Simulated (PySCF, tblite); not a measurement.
# C7H14BNS: geometry, infrared bands and NMR shifts

Aim: predict the infrared bands and NMR shifts of C7H14BNS (`CC#C[C@@H]1C[S@@+](C)[B@@H-](C)N1`).

Programs: tblite 0.8.0 and PySCF 2.14.0, with density-fitted response routines of our own. Each step states its level of theory. These are calculated values for one molecule in the gas phase, unless marked as measured. Atoms count from 0, in the outputs and in this text.

## Step 1: The molecule as given

24 atoms, charge 0, multiplicity 1; geometry from: force field or distance geometry start.

Bonds of the start (Å): C0–C1 1.48, C1–C2 1.19, C2–C3 1.48, C3–C4 1.53, C4–S5 1.77, S5–C6 1.78, S5–B7 1.85, B7–C8 1.61, B7–N9 1.54, N9–C3 1.49, C0–H10 1.11, C0–H11 1.11, C0–H12 1.09, C3–H13 1.11, C4–H14 1.11, C4–H15 1.11, C6–H16 1.10, C6–H17 1.11, C6–H18 1.11, B7–H19 1.20, C8–H20 1.10, C8–H21 1.11, C8–H22 1.11, N9–H23 1.04.

## Step 2: Geometry optimisation with GFN2-xTB

Job settings and geometry (Å):

```
{"job": {"kind": "relax", "xc": "GFN2-xTB", "basis": "xTB"}, "charge": 0, "multiplicity": 1}
C      4.643700    -0.616900     0.293600
C      3.186200    -0.438000     0.126800
C      2.010100    -0.304500     0.010300
C      0.547200    -0.120400    -0.159100
C      0.131200     1.312900     0.158200
S     -1.609600     1.255100     0.447900
C     -2.491200     1.678500    -1.040200
B     -1.633200    -0.544700     0.854600
C     -2.591700    -1.376300    -0.137900
N     -0.191200    -1.059500     0.726700
H      5.091400     0.354700     0.572000
H      4.830300    -1.363100     1.092900
H      5.067200    -0.967200    -0.651500
H      0.300400    -0.360200    -1.212400
H      0.631900     1.698200     1.070900
H      0.360000     1.987100    -0.691600
H     -2.100200     1.087100    -1.886500
H     -3.573300     1.459000    -0.898500
H     -2.356600     2.758300    -1.244900
H     -2.021600    -0.688600     1.976800
H     -2.616800    -2.432800     0.172700
H     -2.225100    -1.304900    -1.180900
H     -3.623600    -0.963400    -0.075200
H      0.222800    -1.030800     1.682600
```

The run is started by

```sh
$ OMP_NUM_THREADS=1 python probes_run.py task.json out
```

The driver reads the jobs from task.json and runs them one after another.

Output:

```text
step      E/eV     max force
  0    -801.21833    2.992
  1    -801.50864    4.793
  2    -801.69958    3.219
  3    -801.82193    0.629
  4    -801.86083    0.456
  5    -801.91573    0.639
  6    -801.94741    0.461
  7    -801.97377    0.378
  8    -801.99215    0.318
  9    -802.01240    0.281
 10    -802.03101    0.250
 11    -802.04691    0.277
 12    -802.06175    0.284
 13    -802.07833    0.272
 14    -802.09930    0.395
 15    -802.12786    0.485
 16    -802.16180    0.517
 17    -802.19642    0.452
 18    -802.23415    0.485
 19    -802.26660    0.443
 20    -802.29297    0.411
 21    -802.30829    0.439
 22    -802.32931    0.314
 23    -802.34058    0.271
 24    -802.35191    0.211
 25    -802.36253    0.237
 26    -802.37375    0.251
 27    -802.38327    0.190
 28    -802.38946    0.170
 29    -802.39347    0.141
 30    -802.39718    0.129
 31    -802.40065    0.133
 32    -802.40387    0.142
 33    -802.40697    0.178
 34    -802.41019    0.180
 35    -802.41359    0.137
 36    -802.41699    0.124
 37    -802.42009    0.115
 38    -802.42272    0.119
 39    -802.42510    0.111
 40    -802.42752    0.118
 41    -802.42980    0.090
 42    -802.43151    0.099
 43    -802.43261    0.073
 44    -802.43341    0.078
 45    -802.43430    0.074
 46    -802.43560    0.097
 47    -802.43732    0.117
 48    -802.43913    0.091
 49    -802.44082    0.086
 50    -802.44248    0.092
 51    -802.44435    0.099
 52    -802.44631    0.101
 53    -802.44813    0.100
 54    -802.44983    0.106
 55    -802.45185    0.099
 56    -802.45483    0.116
 57    -802.45886    0.135
 58    -802.46290    0.133
 59    -802.46659    0.126
 60    -802.46979    0.120
 61    -802.47247    0.138
 62    -802.47467    0.173
 63    -802.47762    0.123
 64    -802.48074    0.080
 65    -802.48343    0.135
 66    -802.48700    0.163
 67    -802.49064    0.185
 68    -802.49369    0.105
 69    -802.49514    0.091
 70    -802.49644    0.091
 71    -802.49790    0.127
 72    -802.49910    0.098
 73    -802.49995    0.059
 74    -802.50066    0.050
 75    -802.50124    0.046
 76    -802.50184    0.052
 77    -802.50222    0.037
 78    -802.50257    0.044
 79    -802.50300    0.061
 80    -802.50364    0.080
 81    -802.50446    0.110
 82    -802.50529    0.090
 83    -802.50592    0.049
 84    -802.50637    0.045
 85    -802.50674    0.063
 86    -802.50708    0.078
 87    -802.50740    0.048
 88    -802.50772    0.034
 89    -802.50789    0.036
 90    -802.50836    0.049
 91    -802.50878    0.050
 92    -802.50917    0.038
 93    -802.50942    0.028
 94    -802.50964    0.033
 95    -802.50989    0.036
 96    -802.51021    0.046
 97    -802.51057    0.045
 98    -802.51092    0.047
 99    -802.51125    0.044
100    -802.51159    0.034
101    -802.51193    0.050
102    -802.51226    0.055
103    -802.51256    0.045
104    -802.51285    0.042
105    -802.51312    0.036
106    -802.51337    0.030
107    -802.51358    0.026
108    -802.51375    0.028
109    -802.51389    0.057
110    -802.51403    0.061
111    -802.51418    0.026
112    -802.51435    0.021
113    -802.51441    0.020
114    -802.51454    0.017
115    -802.51464    0.021
116    -802.51474    0.021
117    -802.51484    0.017
118    -802.51493    0.015
119    -802.51500    0.014
120    -802.51504    0.011
121    -802.51507    0.010
122    -802.51510    0.009
```

The steps of the relaxation: (not every step is listed)

```
step  energy from step 0 (eV)  largest force (eV/Å)
   0                   0.0000                2.9918
   1                  -0.2903                4.7927
   2                  -0.4812                3.2193
   3                  -0.6036                0.6294
   4                  -0.6425                0.4560
   5                  -0.6974                0.6385
   6                  -0.7291                0.4609
   7                  -0.7554                0.3784
   8                  -0.7738                0.3184
  18                  -1.0158                0.4847
  28                  -1.1711                0.1697
  38                  -1.2044                0.1193
  48                  -1.2208                0.0908
  58                  -1.2446                0.1333
  68                  -1.2754                0.1049
  78                  -1.2842                0.0445
  88                  -1.2894                0.0342
  98                  -1.2926                0.0468
 108                  -1.2954                0.0279
 117                  -1.2965                0.0172
 118                  -1.2966                0.0146
 119                  -1.2967                0.0136
 120                  -1.2967                0.0107
 121                  -1.2967                0.0103
 122                  -1.2968                0.0094
```

Close pairs (by a distance rule), those that changed most:

```
  bond  before (Å)  after (Å)  change (Å)
 S5–B7       1.845      3.772      +1.927
 B7–N9       1.536      1.383      -0.153
 C4–S5       1.766      1.820      +0.054
 C3–N9       1.487      1.447      -0.040
 S5–C6       1.781      1.815      +0.034
 C0–C1       1.478      1.446      -0.032
N9–H23       1.042      1.010      -0.032
C6–H17       1.113      1.085      -0.028
```

The final coordinates are the input of the step that follows.

## Step 3: Harmonic vibrations with GFN2-xTB

Job settings and geometry (Å):

```
{"job": {"kind": "ir", "xc": "GFN2-xTB", "basis": "xTB"}, "charge": 0, "multiplicity": 1}
C      4.237843    -0.676630    -0.015924
C      2.821973    -0.387934     0.032461
C      1.647944    -0.145524     0.046540
C      0.219570     0.134435     0.150017
C      0.041617     1.646622     0.368033
S     -1.700924     2.168514     0.429737
C     -2.140522     1.989484    -1.322276
B     -1.430887    -1.514388     1.200897
C     -2.209121    -1.882533    -0.133118
N     -0.370706    -0.626143     1.230615
H      4.808681     0.221997     0.216542
H      4.482138    -1.449817     0.711878
H      4.514773    -1.026155    -1.009977
H     -0.267870    -0.157398    -0.785414
H      0.462640     1.936241     1.331676
H      0.539847     2.210383    -0.422301
H     -2.137641     0.940659    -1.603446
H     -3.140688     2.394711    -1.432598
H     -1.441256     2.555373    -1.931873
H     -1.752211    -1.982417     2.229739
H     -2.699802    -2.849673    -0.054224
H     -1.581745    -1.911956    -1.022803
H     -2.996689    -1.151249    -0.316401
H      0.081298    -0.416837     2.109776
```

Output:

```text
mode    cm-1     km/mol
  1       5.4      0.01
  2      10.5      2.57
  3      33.3      0.59
  4      62.1      1.66
  5      74.2      0.25
  6      92.0      0.41
  7     107.0      1.48
  8     152.7      1.40
  9     170.7      0.76
 10     205.3      1.07
 11     238.4      2.41
 12     264.8      2.33
 13     282.1      0.65
 14     298.7      0.74
 15     376.6      0.07
 16     427.4      1.14
 17     464.2      3.21
 18     518.9      0.38
 19     592.6     19.61
 20     722.1      4.72
 21     737.9     74.21
 22     749.3     10.24
 23     802.4      2.47
 24     833.1     18.43
 25     857.1      7.66
 26     886.7    113.55
 27     927.5      5.28
 28     940.6      1.27
 29     964.6      9.75
 30    1005.7     37.67
 31    1016.4     13.53
 32    1025.9      4.55
 33    1035.0      1.36
 34    1105.7     16.07
 35    1163.2     19.20
 36    1192.1     18.76
 37    1211.1      9.30
 38    1247.9      1.36
 39    1276.6      5.12
 40    1316.5      0.81
 41    1342.9     71.90
 42    1388.8      2.19
 43    1391.8     19.78
 44    1432.0     15.70
 45    1447.3      6.16
 46    1454.1      5.35
 47    1454.6      3.88
 48    1457.6      6.16
 49    1461.9    231.39
 50    1507.7      0.70
 51    1523.0      2.05
 52    2407.6     18.45
 53    2592.1    200.31
 54    2941.9     13.60
 55    2966.9     20.66
 56    2993.5     11.81
 57    2998.5     45.76
 58    3004.9     22.25
 59    3006.5     20.57
 60    3008.7     53.83
 61    3013.1     27.74
 62    3020.3      9.63
 63    3030.1     11.37
 64    3039.1     40.27
 65    3064.8      4.91
 66    3428.8      2.27
```

Hardware: 1 thread of Intel Xeon at 2.50GHz, shared host.

The strongest bands and the atoms that carry them (share of the mass-weighted mode):

```
cm⁻¹  km/mol                                 atoms
 738    74.2                    H23 45 %, H19 23 %
 887   113.5  H22 25 %, B7 23 %, H19 17 %, C8 15 %
1343    71.9           H23 50 %, B7 25 %, H13 13 %
1462   231.4            N9 42 %, B7 30 %, H23 13 %
2592   200.3                              H19 92 %
2998    45.8                              H22 83 %
3009    53.8                              H21 82 %
3039    40.3                              H20 88 %
```

The optimised geometry no longer has the bonds of the starting formula, so what follows describes that rearranged structure.

## Step 4: NMR shieldings: PBE0/pcSseg-1

The job, as its differences from that of step 3:

```diff
@@ -1,2 +1,2 @@
-{"job": {"kind": "ir", "xc": "GFN2-xTB", "basis": "xTB"}, "charge": 0, "multiplicity": 1}
+{"job": {"kind": "nmr", "xc": "PBE0", "basis": "pcSseg-1"}, "charge": 0, "multiplicity": 1}
 C      4.237843    -0.676630    -0.015924
```

Level: GIAO PBE0/pcSseg-1 NMR shielding, non-relativistic, gas phase.

Output:

```text
coarse grid: 20056 points
cycle   1  E = -752.1688798787  dE =  1.091e+00  |g| = 5.304e-01  |ddm| = 4.708e+00
cycle   2  E = -752.1780801726  dE = -9.200e-03  |g| = 5.140e-01  |ddm| = 1.247e+00
cycle   3  E = -752.2437422406  dE = -6.566e-02  |g| = 7.038e-02  |ddm| = 5.543e-01
cycle   4  E = -752.2444013929  dE = -6.592e-04  |g| = 4.586e-02  |ddm| = 8.909e-02
cycle   5  E = -752.2448420625  dE = -4.407e-04  |g| = 1.672e-02  |ddm| = 4.870e-02
cycle   6  E = -752.2449055603  dE = -6.350e-05  |g| = 4.648e-03  |ddm| = 1.668e-02
cycle   7  E = -752.2449100837  dE = -4.523e-06  |g| = 1.195e-03  |ddm| = 4.000e-03
final grid: 187616 points
cycle   8  E = -752.3055491792  dE = -6.571e-05  |g| = 1.087e-02  |ddm| = 8.341e-02
cycle   9  E = -752.3055382994  dE =  1.088e-05  |g| = 1.279e-02  |ddm| = 2.551e-02
cycle  10  E = -752.3055786092  dE = -4.031e-05  |g| = 1.031e-03  |ddm| = 1.466e-02
cycle  11  E = -752.3055788641  dE = -2.549e-07  |g| = 3.521e-04  |ddm| = 1.964e-03
cycle  12  E = -752.3055788840  dE = -1.997e-08  |g| = 2.036e-04  |ddm| = 4.037e-04
cycle  13  E = -752.3055788936  dE = -9.580e-09  |g| = 5.581e-05  |ddm| = 2.030e-04
cycle  14  E = -752.3055788943  dE = -7.128e-10  |g| = 1.356e-05  |ddm| = 5.746e-05
converged SCF energy = -752.3055788943

GIAO shielding tensors (ppm)
atom      isotropic    diamagn.    paramagn.     s11        s22        s33       span
  0 C      182.302     254.532     -72.231    174.750    175.156    196.998     22.248
  1 C       99.493     270.314    -170.821     18.328     26.437    253.715    235.387
  2 C       99.877     262.213    -162.336      4.851     13.468    281.312    276.460
  3 C      143.781     246.185    -102.404    119.728    149.737    161.879     42.151
  4 C      136.118     249.454    -113.336    116.930    137.219    154.205     37.274
  5 S      568.762    1056.447    -487.685    443.293    494.805    768.188    324.895
  6 C      167.015     251.740     -84.725    148.470    165.189    187.386     38.916
  7 B       60.515     194.483    -133.968     18.945     46.245    116.355     97.410
  8 C      185.989     252.677     -66.688    174.153    187.991    195.823     21.671
  9 N      114.364     321.680    -207.317     21.404    145.936    175.752    154.348
 10 H       29.723      28.356       1.366     24.296     28.170     36.701     12.405
 11 H       29.697      28.839       0.857     24.327     28.109     36.654     12.327
 12 H       29.715      29.186       0.528     24.350     27.965     36.829     12.478
 13 H       27.701      34.309      -6.608     25.262     27.136     30.704      5.442
 14 H       29.405      31.973      -2.567     23.957     29.268     34.990     11.033
 15 H       28.989      32.300      -3.311     22.892     30.101     33.974     11.082
 16 H       29.399      32.842      -3.442     23.199     29.771     35.228     12.030
 17 H       29.864      28.551       1.313     25.028     26.152     38.411     13.383
 18 H       29.919      30.279      -0.360     25.166     27.281     37.308     12.142
 19 H       26.672      30.218      -3.546     25.270     27.128     27.619      2.350
 20 H       31.137      28.727       2.409     27.102     27.732     38.577     11.475
 21 H       31.465      33.529      -2.063     26.953     31.997     35.447      8.494
 22 H       31.615      30.931       0.684     26.104     31.528     37.212     11.108
 23 H       27.742      33.633      -5.891     22.714     28.577     31.933      9.219
```

It took 2.5 min on 1 thread of Intel Xeon at 2.50GHz, shared host; peak memory 1.1 GiB.

Shifts follow as δ = σ(reference) − σ, with reference shieldings (ppm) from runs at the same level and on the same kind of geometry: ¹H TMS 31.72, ¹³C TMS 186.9, ¹⁵N NH3 267.7, ¹¹B BF3·OEt2 100.1, ³³S CS2 504. The references are single molecules in the gas phase, so shifts against H2O, NH3, PH3, H3PO4 or CFCl3 are not on the usual liquid scales and can be off by tens of ppm. Each atom is listed at this fixed geometry, with no averaging over motion; a spectrum would average atoms that exchange fast.

```
atoms  σ (ppm)  δ (ppm)
   C1     99.5     87.4
   C2     99.9     87.0
   C4    136.1     50.8
   C3    143.8     43.1
   C6    167.0     19.9
   C0    182.3      4.6
   C8    186.0      0.9
  H19    26.67     5.04
  H13    27.70     4.02
  H23    27.74     3.98
  H15    28.99     2.73
  H16    29.40     2.32
  H14    29.41     2.31
  H11    29.70     2.02
  H12    29.71     2.00
  H10    29.72     1.99
  H17    29.86     1.85
  H18    29.92     1.80
  H20    31.14     0.58
  H21    31.47     0.25
  H22    31.61     0.10
   S5      569      -65
   B7     60.5     39.6
   N9    114.4    153.4
```

The run also stored atomic charges by several schemes (e):

```
atoms  Mulliken    IAO  Hirshfeld  ESP fit
   C0     -0.18  -0.44      -0.10    -0.58
   C1     -0.35  -0.04      -0.05     0.50
   C2      0.11  -0.09      -0.07    -1.07
   C3     -0.11  -0.01       0.03     1.33
   C4     -0.27  -0.34      -0.08    -0.86
   S5     -0.04   0.08      -0.01    -0.15
   C6     -0.39  -0.50      -0.12    -0.35
   B7      0.31   0.13       0.13     0.38
   C8     -0.56  -0.58      -0.20    -0.56
   N9     -0.44  -0.35      -0.16    -0.73
```

Mayer bond orders: C0–C1 1.23, C1–C2 2.58, C2–C3 1.05, C3–C4 0.98, C4–S5 1.04, S5–C6 1.00, S5–B7 0.00, B7–C8 1.01, B7–N9 1.33, N9–C3 0.96.


## Step 5: Outcome

```
                                   quantity                                                                                   value
  strongest single infrared mode (GFN2-xTB)                                                                   1462 cm⁻¹, 231 km/mol
               zero-point energy (GFN2-xTB)                                                                          122.6 kcal/mol
     ¹³C shifts against TMS (PBE0/pcSseg-1)                                              87.4, 87.0, 50.8, 43.1, 19.9, 4.6, 0.9 ppm
      ¹H shifts against TMS (PBE0/pcSseg-1)  5.04, 4.02, 3.98, 2.73, 2.32, 2.31, 2.02, 2.00, 1.99, 1.85, 1.80, 0.58, 0.25, 0.10 ppm
     ³³S shifts against CS2 (PBE0/pcSseg-1)                                                                                 -65 ppm
¹¹B shifts against BF3·OEt2 (PBE0/pcSseg-1)                                                                                39.6 ppm
     ¹⁵N shifts against NH3 (PBE0/pcSseg-1)                                                                               153.4 ppm
```

**Reading.** Over 122 steps the energy fell by 1.297 eV; of the close pairs, S5–B7 changed most, 1.845 to 3.772 Å. All 66 modes are real, so the xTB geometry is a minimum. The strongest single mode, at 1462 cm⁻¹, moves mainly N9 and B7. GFN2-xTB is a fitted tight-binding method: band positions and strengths are rough. Its intensities can rank the bands wrongly. The structure rearranged or came apart on optimisation; the results belong to the end geometry, not to the formula as drawn. Shifts at one fixed geometry are not the observed spectrum, which averages over the motion. At PBE0/pcSseg-1: The largest span, 325 ppm, is at S5, where the paramagnetic term is -488 ppm.
